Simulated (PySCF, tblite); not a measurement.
# C3H13Ge2NSi: geometry, infrared bands and NMR shifts

What infrared bands and NMR shifts should C3H13Ge2NSi (`C=C(C)[Si@@H](N)[GeH2][GeH3]`) show?

Computed with tblite 0.8.0 and PySCF 2.14.0, with density-fitted response routines of our own, on a single molecule in the gas phase. Atoms are numbered from 0 throughout.

### Step 1. Starting geometry

20 atoms, charge 0, multiplicity 1; geometry from: force field or distance geometry start.

Bonds of the start (Å): C0–C1 1.33, C1–C2 1.49, C1–Si3 1.85, Si3–N4 1.81, Si3–Ge5 2.31, Ge5–Ge6 2.39, C0–H7 1.08, C0–H8 1.10, C2–H9 1.13, C2–H10 1.11, C2–H11 1.10, Si3–H12 1.45, N4–H13 1.05, N4–H14 1.04, Ge5–H15 1.54, Ge5–H16 1.54, Ge6–H17 1.57, Ge6–H18 1.55, Ge6–H19 1.54.

### Step 2. Relaxing the molecule with GFN2-xTB

The job: settings as JSON, then the geometry in Å.

```
{"job": {"kind": "relax", "xc": "GFN2-xTB", "basis": "xTB"}, "charge": 0, "multiplicity": 1}
C     -0.673600    -0.365600    -1.915300
C     -1.387900     0.018000    -0.856500
C     -2.868700    -0.103300    -0.942800
Si    -0.562700     0.650600     0.672400
N     -0.517700    -0.718800     1.848900
Ge     1.550200     1.321800     0.035100
Ge     3.132600    -0.402300     0.537500
H     -1.127600    -0.731900    -2.822000
H      0.414900    -0.273400    -1.815000
H     -3.297400     0.319100     0.016300
H     -3.196600     0.547600    -1.784500
H     -3.112400    -1.166100    -1.062500
H     -1.244400     1.786100     1.266300
H     -1.362400    -1.297400     1.616300
H      0.308500    -1.311400     1.643800
H      1.892400     2.670300     0.702300
H      1.562300     1.493600    -1.499500
H      2.425300    -1.689500     1.106000
H      4.167500     0.135900     1.563000
H      3.892600    -0.872700    -0.722400
```

Run with:

```
$ OMP_NUM_THREADS=1 python probes_run.py task.json out
```

This one command runs all jobs of the session in turn.

The log of the run:

```text
step      E/eV     max force
  0    -585.33471    1.754
  1    -585.52149    0.994
  2    -585.62596    0.903
  3    -585.69280    1.035
  4    -585.78416    0.605
  5    -585.81900    0.387
  6    -585.83962    0.395
  7    -585.86666    0.496
  8    -585.88957    0.432
  9    -585.91174    0.383
 10    -585.92885    0.317
 11    -585.94184    0.316
 12    -585.95138    0.299
 13    -585.95843    0.224
 14    -585.96486    0.196
 15    -585.97124    0.197
 16    -585.97633    0.182
 17    -585.98009    0.143
 18    -585.98350    0.141
 19    -585.98776    0.178
 20    -585.99355    0.204
 21    -585.99989    0.193
 22    -586.00517    0.176
 23    -586.00937    0.176
 24    -586.01323    0.163
 25    -586.01702    0.144
 26    -586.02072    0.171
 27    -586.02421    0.177
 28    -586.02750    0.146
 29    -586.03051    0.131
 30    -586.03317    0.143
 31    -586.03551    0.116
 32    -586.03754    0.113
 33    -586.03928    0.110
 34    -586.04054    0.080
 35    -586.04125    0.050
 36    -586.04164    0.038
 37    -586.04196    0.053
 38    -586.04234    0.058
 39    -586.04275    0.043
 40    -586.04310    0.043
 41    -586.04337    0.041
 42    -586.04362    0.041
 43    -586.04388    0.040
 44    -586.04414    0.029
 45    -586.04431    0.030
 46    -586.04446    0.027
 47    -586.04465    0.034
 48    -586.04492    0.041
 49    -586.04523    0.042
 50    -586.04553    0.036
 51    -586.04578    0.036
 52    -586.04603    0.045
 53    -586.04633    0.045
 54    -586.04669    0.044
 55    -586.04703    0.042
 56    -586.04732    0.034
 57    -586.04757    0.032
 58    -586.04781    0.036
 59    -586.04805    0.037
 60    -586.04829    0.030
 61    -586.04849    0.032
 62    -586.04865    0.031
 63    -586.04881    0.039
 64    -586.04901    0.041
 65    -586.04921    0.033
 66    -586.04939    0.029
 67    -586.04955    0.028
 68    -586.04969    0.031
 69    -586.04983    0.026
 70    -586.04996    0.048
 71    -586.05008    0.027
 72    -586.05023    0.021
 73    -586.05028    0.017
 74    -586.05034    0.014
 75    -586.05038    0.017
 76    -586.05043    0.015
 77    -586.05048    0.016
 78    -586.05054    0.021
 79    -586.05062    0.022
 80    -586.05073    0.029
 81    -586.05085    0.029
 82    -586.05095    0.017
 83    -586.05101    0.013
 84    -586.05104    0.013
 85    -586.05108    0.013
 86    -586.05111    0.016
 87    -586.05115    0.015
 88    -586.05118    0.016
 89    -586.05122    0.016
 90    -586.05127    0.016
 91    -586.05134    0.023
 92    -586.05142    0.025
 93    -586.05151    0.023
 94    -586.05162    0.025
 95    -586.05179    0.037
 96    -586.05207    0.051
 97    -586.05249    0.062
 98    -586.05307    0.059
 99    -586.05386    0.079
100    -586.05489    0.086
101    -586.05617    0.117
102    -586.04221    0.607
103    -586.05765    0.098
104    -586.05853    0.076
105    -586.05521    0.457
106    -586.06119    0.066
107    -586.06245    0.076
108    -586.05593    0.567
109    -586.06486    0.091
110    -586.06635    0.106
111    -586.06348    0.557
112    -586.07086    0.115
113    -586.07278    0.122
114    -586.07534    0.290
115    -586.07712    0.106
116    -586.07800    0.077
117    -586.08012    0.139
118    -586.08110    0.194
119    -586.08407    0.148
120    -586.08716    0.127
121    -586.08991    0.162
122    -586.09106    0.142
123    -586.09204    0.080
124    -586.09353    0.124
125    -586.09432    0.113
126    -586.09511    0.096
127    -586.09600    0.061
128    -586.09687    0.073
129    -586.09794    0.070
130    -586.09863    0.057
131    -586.09925    0.067
132    -586.09968    0.098
133    -586.10048    0.077
134    -586.10099    0.040
135    -586.10149    0.047
136    -586.10185    0.044
137    -586.10219    0.036
138    -586.10248    0.030
139    -586.10273    0.030
140    -586.10304    0.038
141    -586.10333    0.040
142    -586.10361    0.033
143    -586.10386    0.036
144    -586.10407    0.033
145    -586.10426    0.030
146    -586.10442    0.028
147    -586.10457    0.020
148    -586.10471    0.024
149    -586.10490    0.032
150    -586.10509    0.035
151    -586.10529    0.037
152    -586.10546    0.035
153    -586.10564    0.032
154    -586.10579    0.025
155    -586.10589    0.023
156    -586.10597    0.020
157    -586.10605    0.022
158    -586.10614    0.023
159    -586.10624    0.028
160    -586.10634    0.024
161    -586.10644    0.021
162    -586.10656    0.032
163    -586.10670    0.035
164    -586.10681    0.027
165    -586.10686    0.012
166    -586.10689    0.011
167    -586.10692    0.011
168    -586.10696    0.016
169    -586.10701    0.017
170    -586.10707    0.016
171    -586.10713    0.019
172    -586.10719    0.016
173    -586.10725    0.014
174    -586.10730    0.013
175    -586.10734    0.014
176    -586.10739    0.018
177    -586.10744    0.013
178    -586.10749    0.014
179    -586.10755    0.017
180    -586.10761    0.022
181    -586.10768    0.029
182    -586.10773    0.021
183    -586.10777    0.013
184    -586.10780    0.011
185    -586.10783    0.013
186    -586.10787    0.022
187    -586.10791    0.021
188    -586.10794    0.017
189    -586.10796    0.013
190    -586.10798    0.010
191    -586.10800    0.008
```

Relaxation path: (not every step is listed)

| step | energy from step 0 (eV) | largest force (eV/Å) |
| --- | --- | --- |
| 0 | 0.0000 | 1.7542 |
| 1 | -0.1868 | 0.9937 |
| 2 | -0.2912 | 0.9033 |
| 3 | -0.3581 | 1.0351 |
| 4 | -0.4495 | 0.6049 |
| 5 | -0.4843 | 0.3868 |
| 6 | -0.5049 | 0.3947 |
| 7 | -0.5320 | 0.4957 |
| 8 | -0.5549 | 0.4322 |
| 25 | -0.6823 | 0.1444 |
| 42 | -0.7089 | 0.0412 |
| 59 | -0.7133 | 0.0370 |
| 76 | -0.7157 | 0.0146 |
| 93 | -0.7168 | 0.0226 |
| 110 | -0.7316 | 0.1059 |
| 127 | -0.7613 | 0.0607 |
| 144 | -0.7694 | 0.0332 |
| 161 | -0.7717 | 0.0207 |
| 178 | -0.7728 | 0.0137 |
| 186 | -0.7732 | 0.0220 |
| 187 | -0.7732 | 0.0207 |
| 188 | -0.7732 | 0.0170 |
| 189 | -0.7733 | 0.0127 |
| 190 | -0.7733 | 0.0103 |
| 191 | -0.7733 | 0.0079 |

Distances of close pairs at the start and the end, largest changes first:

| bond | before (Å) | after (Å) | change (Å) |
| --- | --- | --- | --- |
| Si3–N4 | 1.806 | 1.726 | -0.080 |
| Ge6–H17 | 1.575 | 1.509 | -0.066 |
| C1–Si3 | 1.849 | 1.900 | +0.051 |
| Ge6–H18 | 1.553 | 1.504 | -0.050 |
| C2–H9 | 1.132 | 1.089 | -0.043 |
| N4–H13 | 1.050 | 1.007 | -0.043 |
| Ge6–H19 | 1.545 | 1.505 | -0.040 |
| Si3–Ge5 | 2.307 | 2.346 | +0.039 |

The end geometry stands in the next job.

### Step 3. Infrared spectrum with GFN2-xTB

The job: settings as JSON, then the geometry in Å.

```
{"job": {"kind": "ir", "xc": "GFN2-xTB", "basis": "xTB"}, "charge": 0, "multiplicity": 1}
C     -0.542989    -0.240276    -2.032360
C     -1.334928    -0.024980    -0.991909
C     -2.785627    -0.398225    -1.019728
Si    -0.692158     0.740540     0.623961
N     -0.778115    -0.288591     2.006705
Ge     1.582136     1.274749     0.412191
Ge     3.144878    -0.506461     0.130430
H     -0.894223    -0.685108    -2.952032
H      0.505917     0.026740    -2.012780
H     -3.398104     0.479149    -0.818184
H     -3.075789    -0.817938    -1.981180
H     -2.998332    -1.129910    -0.240753
H     -1.537537     1.889706     0.971861
H     -1.673647    -0.618354     2.328870
H     -0.087390    -1.014869     2.116563
H      2.082988     2.084012     1.590238
H      1.862839     2.255534    -0.709141
H      2.594242    -1.848258     0.547676
H      4.431711    -0.409716     0.902252
H      3.588980    -0.757065    -1.285413
```

The log of the run:

```text
mode    cm-1     km/mol
  1      -8.5      0.13
  2      20.0      0.06
  3      30.3      0.07
  4      45.7      0.75
  5     101.8      1.97
  6     134.4      1.14
  7     143.0      2.41
  8     167.8      1.74
  9     194.3     20.61
 10     223.9      2.15
 11     261.1      6.02
 12     273.2     25.52
 13     363.1      2.79
 14     373.6     10.78
 15     378.4     27.19
 16     390.2     15.68
 17     406.6     18.32
 18     492.0    213.14
 19     582.9    778.94
 20     608.0     24.46
 21     622.0     25.94
 22     633.7    112.26
 23     663.2     75.22
 24     691.3     57.83
 25     806.7    183.99
 26     814.9    533.08
 27     875.8    173.26
 28     883.2    143.28
 29     887.2    146.05
 30     894.9     98.79
 31     907.0     67.32
 32     959.0     11.49
 33    1009.6     15.64
 34    1037.0      0.80
 35    1211.4      5.79
 36    1398.3      2.01
 37    1417.4      1.79
 38    1482.2      6.96
 39    1490.0      4.16
 40    1513.7     54.67
 41    1684.1      3.24
 42    1839.8    242.96
 43    1879.7    438.91
 44    1910.9    435.78
 45    1967.8    620.51
 46    1988.5    686.02
 47    2192.0    341.54
 48    2998.8     32.45
 49    3016.1     30.25
 50    3020.7     27.65
 51    3030.7     54.54
 52    3070.4     70.03
 53    3455.1      4.49
 54    3493.5      2.56
```

Which atoms move in the most intense modes:

```
cm⁻¹  km/mol                         atoms
 583   778.9  H12 42 %, H16 28 %, H15 15 %
 815   533.1  H18 29 %, H19 28 %, H17 25 %
1840   243.0            H16 50 %, H15 36 %
1880   438.9  H17 39 %, H19 25 %, H18 22 %
1911   435.8            H15 58 %, H16 39 %
1968   620.5  H17 51 %, H19 30 %, H18 17 %
1988   686.0            H18 56 %, H19 40 %
2192   341.5                      H12 97 %
```

### Step 4. Shielding tensors: PBE0/pcSseg-1

Settings changed since step 3:

```diff
@@ -1,2 +1,2 @@
-{"job": {"kind": "ir", "xc": "GFN2-xTB", "basis": "xTB"}, "charge": 0, "multiplicity": 1}
+{"job": {"kind": "nmr", "xc": "PBE0", "basis": "pcSseg-1"}, "charge": 0, "multiplicity": 1}
 C     -0.542989    -0.240276    -2.032360
```

Level: GIAO PBE0/pcSseg-1 NMR shielding, non-relativistic, gas phase.

The log of the run:

```text
coarse grid: 74040 points
cycle   1  E = -4618.9482477500  dE = -8.443e-01  |g| = 1.248e+00  |ddm| = 4.190e+00
cycle   2  E = -4618.8980363398  dE =  5.021e-02  |g| = 1.255e+00  |ddm| = 1.321e+00
cycle   3  E = -4619.0672792007  dE = -1.692e-01  |g| = 1.472e-01  |ddm| = 8.991e-01
cycle   4  E = -4619.0707811881  dE = -3.502e-03  |g| = 6.403e-02  |ddm| = 1.822e-01
cycle   5  E = -4619.0716315412  dE = -8.504e-04  |g| = 1.035e-02  |ddm| = 5.929e-02
cycle   6  E = -4619.0716559055  dE = -2.436e-05  |g| = 4.195e-03  |ddm| = 1.273e-02
cycle   7  E = -4619.0716599320  dE = -4.026e-06  |g| = 1.066e-03  |ddm| = 4.268e-03
final grid: 152456 points
cycle   8  E = -4619.0717192983  dE =  2.371e-07  |g| = 1.642e-03  |ddm| = 4.060e-03
cycle   9  E = -4619.0717180459  dE =  1.252e-06  |g| = 2.800e-03  |ddm| = 4.062e-03
cycle  10  E = -4619.0717199745  dE = -1.929e-06  |g| = 2.075e-04  |ddm| = 2.445e-03
cycle  11  E = -4619.0717199860  dE = -1.152e-08  |g| = 3.834e-05  |ddm| = 2.267e-04
cycle  12  E = -4619.0717199862  dE = -2.219e-10  |g| = 6.084e-06  |ddm| = 3.914e-05
converged SCF energy = -4619.0717199862

GIAO shielding tensors (ppm)
atom      isotropic    diamagn.    paramagn.     s11        s22        s33       span
  0 C       52.924     256.086    -203.161    -53.034     69.183    142.625    195.659
  1 C       28.992     267.104    -238.112    -85.004     -0.766    172.747    257.751
  2 C      161.465     245.781     -84.316    145.515    152.708    186.173     40.658
  3 Si     366.547     881.773    -515.226    328.045    374.617    396.977     68.932
  4 N      252.212     319.742     -67.530    227.674    258.150    270.811     43.137
  5 Ge    1743.827    2759.798   -1015.971   1724.740   1736.542   1770.199     45.459
  6 Ge    1691.570    2756.012   -1064.443   1639.423   1692.749   1742.537    103.113
  7 H       25.830      31.897      -6.067     23.913     24.963     28.615      4.702
  8 H       26.319      35.131      -8.813     22.595     26.262     30.100      7.505
  9 H       29.687      28.141       1.546     25.476     28.341     35.245      9.769
 10 H       29.751      28.726       1.026     25.746     28.320     35.188      9.443
 11 H       29.548      29.613      -0.065     25.063     29.296     34.285      9.221
 12 H       26.489      29.779      -3.290     23.725     24.241     31.501      7.776
 13 H       30.994      31.022      -0.028     22.861     26.617     43.503     20.642
 14 H       31.359      33.607      -2.248     22.600     30.415     41.063     18.463
 15 H       28.424      30.414      -1.990     21.116     22.885     41.272     20.156
 16 H       28.404      31.129      -2.725     21.746     22.584     40.882     19.136
 17 H       28.555      30.109      -1.554     21.110     24.417     40.137     19.028
 18 H       28.338      29.001      -0.663     21.095     22.300     41.620     20.525
 19 H       28.376      29.489      -1.113     21.276     22.901     40.952     19.675
```

Wall time 1.8 min (1 thread of Arm Neoverse N1, shared host); peak memory 1.1 GiB.

Shifts follow as δ = σ(reference) − σ, with reference shieldings (ppm) from runs at the same level and on the same kind of geometry: ¹H TMS 31.72, ¹³C TMS 186.9, ²⁹Si TMS 349.2, ¹⁵N NH3 267.7, ⁷³Ge GeMe4 1331. The references are single molecules in the gas phase, so shifts against H2O, NH3, PH3, H3PO4 or CFCl3 are not on the usual liquid scales and can be off by tens of ppm. Atoms listed in one row are averaged.

```
        atoms                               environment  σ (ppm)  δ (ppm)
           C1           fully substituted alkene carbon     29.0    157.9
           C0                      terminal =CH2 carbon     52.9    134.0
           C2                     allylic methyl carbon    161.5     25.5
           H7        hydrogen on a terminal =CH2 carbon    25.83     5.89
           H8        hydrogen on a terminal =CH2 carbon    26.32     5.40
          H12  hydrogen on a silicon bonded to C, Ge, N    26.49     5.23
          H16  hydrogen on a germanium bonded to Ge, Si    28.40     3.31
H17, H18, H19      hydrogen on a germanium bonded to Ge    28.42     3.29
          H15  hydrogen on a germanium bonded to Ge, Si    28.42     3.29
 H9, H10, H11      hydrogen on an allylic methyl carbon    29.66     2.05
     H13, H14       hydrogen on a nitrogen bonded to Si    31.18     0.54
          Si3             silicon bonded to C, Ge, N, H    366.5    -17.4
           N4                nitrogen bonded to Si, 2 H    252.2     15.5
          Ge6               germanium bonded to Ge, 3 H     1692     -361
          Ge5           germanium bonded to Ge, Si, 2 H     1744     -413
```

Charges from the same density, by scheme (e):

```csv
atoms,Mulliken,IAO,Hirshfeld,ESP fit
C0,-0.10,-0.30,-0.10,-0.49
C1,-0.61,-0.26,-0.09,0.00
C2,-0.19,-0.42,-0.12,-0.32
Si3,0.93,0.80,0.31,0.52
N4,-0.63,-0.83,-0.32,-0.97
Ge5,-0.40,0.04,0.14,-0.06
Ge6,0.02,0.20,0.19,0.26
```

Mayer bond orders: C0–C1 1.97, C1–C2 1.05, C1–Si3 0.79, Si3–N4 1.06, Si3–Ge5 0.86, Ge5–Ge6 0.91.

### Step 5. What came out

| quantity | value |
| --- | --- |
| strongest single infrared mode (GFN2-xTB) | 583 cm⁻¹, 779 km/mol |
| zero-point energy (GFN2-xTB) | 87.1 kcal/mol |
| ¹³C shifts against TMS (PBE0/pcSseg-1) | 157.9, 134.0, 25.5 ppm |
| ¹H shifts against TMS (PBE0/pcSseg-1, means over atoms taken as alike) | 5.89, 5.40, 5.23, 3.31, 3.29, 3.29, 2.05, 0.54 ppm |
| ²⁹Si shifts against TMS (PBE0/pcSseg-1) | -17.4 ppm |
| ¹⁵N shifts against NH3 (PBE0/pcSseg-1) | 15.5 ppm |
| ⁷³Ge shifts against GeMe4 (PBE0/pcSseg-1) | -361, -413 ppm |

What this shows: The optimisation took 191 steps and gained 0.773 eV; among the close pairs (by a distance rule), Si3–N4 changed most, from 1.806 to 1.726 Å. The lowest mode is slightly imaginary (8i cm⁻¹), a soft motion within the noise of the Hessian, so the minimum is not strictly shown. The strongest single mode, at 583 cm⁻¹, is carried by H12, H16, H15. Unscaled tight-binding wavenumbers are off by several per cent, some by more. Its intensities can rank the bands wrongly. C1 (fully substituted alkene carbon) lies farthest downfield among carbon, at 157.9 ppm; the olefinic region. At PBE0/pcSseg-1: Shielding is most anisotropic at C1 (span 258 ppm, paramagnetic term -238 ppm). Spin-orbit coupling is left out, which matters for shieldings and couplings at and beside the heavy atoms.
